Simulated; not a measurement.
# FeN2: one candidate structure

Where does FeN2 go from the start given, anatase type (I4_1/amd, No. 141)?

Method: DFT PBE, scalar-relativistic, plane waves, PAW.

### Step 1. The starting structure

Symmetry: I4_1/amd, No. 141, tetragonal system. The conventional cell has a = 3.350 Å, b = 3.350 Å, c = 8.421 Å, α = 90.00°, β = 90.00°, γ = 90.00°. Fe (site symmetry -4m2) is surrounded by 6 N at 1.71 to 1.74 Å. N (site symmetry 2mm) has 3 Fe at 1.71 to 1.74 Å as nearest neighbours.

Coordinates:

```cif
data_structure
_symmetry_space_group_name_H-M 'P 1'
_symmetry_Int_Tables_number 1
_cell_length_a 4.8311
_cell_length_b 4.8311
_cell_length_c 4.8311
_cell_angle_alpha 139.426
_cell_angle_beta 139.426
_cell_angle_gamma 58.726
_cell_volume 47.25
loop_
_atom_site_label
_atom_site_type_symbol
_atom_site_fract_x
_atom_site_fract_y
_atom_site_fract_z
_atom_site_occupancy
Fe1 Fe 0.00000 0.00000 0.00000 1
Fe2 Fe 0.75000 0.25000 0.50000 1
N1 N 0.20660 0.20660 0.00000 1
N2 N 0.95660 0.45660 0.50000 1
N3 N 0.54340 0.04340 0.50000 1
N4 N 0.79340 0.79340 0.00000 1
```

### Step 2. A first look at the start

File input.yaml:

```yaml
crystal:
  lattice:
    - [-1.6750563855, 1.6750563855, 4.2104323519]
    - [1.6750563855, -1.6750563855, 4.2104323519]
    - [1.6750563855, 1.6750563855, -4.2104323519]
  atoms:
    - { symbol: Fe, position: [0.0, 0.0, 0.0], spin: 4.0 }
    - { symbol: Fe, position: [0.75, 0.25, 0.5], spin: 4.0 }
    - { symbol: "N", position: [0.2066, 0.2066, 0.0] }
    - { symbol: "N", position: [0.9566, 0.4566, 0.5] }
    - { symbol: "N", position: [0.5434, 0.0434, 0.5] }
    - { symbol: "N", position: [0.7934, 0.7934, 0.0] }
basis:
  ecutwfc: 420
kpoints:
  mp_grid: { grid: [8, 8, 8] }
hamiltonian:
  xc: pbe
scf:
  occupations: { method: gaussian, width: 0.1 }
  lower_state_search: "off"
output:
  forces: true
  stress: true
  eigenvalues: true
  populations: true
magnetization:
  spin_polarized: true
```

Command:

```console
$ dft run input.yaml --threads 1 --pin off --max-ram 2560MiB --backend cpu --events-out ev --progress --plain --runs-dir out
```

Standard output, cut to the lines that bear on the results:

```text
[...]
SCF converged after 17 iterations
Magnetization: -0.0000 μB (26.0000 up, 26.0000 down)
Absolute magnetization: 0.0000 μB (∫|ρ↑−ρ↓|, with the PAW one-centre terms)
Spin contamination: 0.0000 ħ² per cell (⟨S²⟩ above its minimum at these occupations)
Per-site moments (μB) at R_I (Å): [(-3.063104443434943e-6, 0.7072154543897955), (-3.063104443356459e-6, 0.7072154543897954), (-1.2628040229911145e-6, 0.7072154543897954), (-1.2628040228975538e-6, 0.7072154543897955), (-1.2628040231725564e-6, 0.7072154543897955), (-1.2628040232770152e-6, [...]
Free energy (F): -10488.680837 eV
[...]
E sigma→0 (E₀):  -10488.667802 eV
Entropy (-TS):   -0.026069 eV (-4.345 meV/atom)
[...]
  atom   4  N      0.00000000     0.00000000     1.63570303
  atom   5  N      0.00000000     0.00000000    -1.63570303
  atom   6  N     -0.00000000    -0.00000000    -1.63570303
[...]
--- Stress (GPa, compression-positive) ---
       85.182162       0.000000       0.000000
        0.000000      85.182162       0.000000
        0.000000      -0.000000      94.468583
  P = ⅓ Tr σ = 88.2776 GPa (882.776 kbar)
--- Band table (eV; the first three rows and the last of 118) ---
[...]
--- Löwdin populations: 6 sites ---
  site symbol       q [e]    m [muB]
     0     Fe     15.2636    -0.0000
     1     Fe     15.2636    -0.0000
     2      N      5.3230    -0.0000
     3      N      5.3230    -0.0000
     4      N      5.3230    -0.0000
     5      N      5.3230    -0.0000
  spilling = 0.003477 (of n_electrons = 52.000000)
```

It took 20 s on 1 thread of Arm Neoverse V2, shared host; peak memory 0.41 GiB.

Per atom:

```csv
atom,Löwdin electrons
Fe1,15.26
Fe2,15.26
N3,5.32
N4,5.32
N5,5.32
N6,5.32
```

The Löwdin counts miss 0.18 of the 52 electrons, which the atomic orbitals do not span, so they are no charges.

Read-out: pressure 88.3 GPa, largest force 1.64 eV/Å, gap on this mesh none (metal). Stress or forces are large, so a loose relaxation on a coarse mesh comes first.

(Part 1 of 4 ends here.)
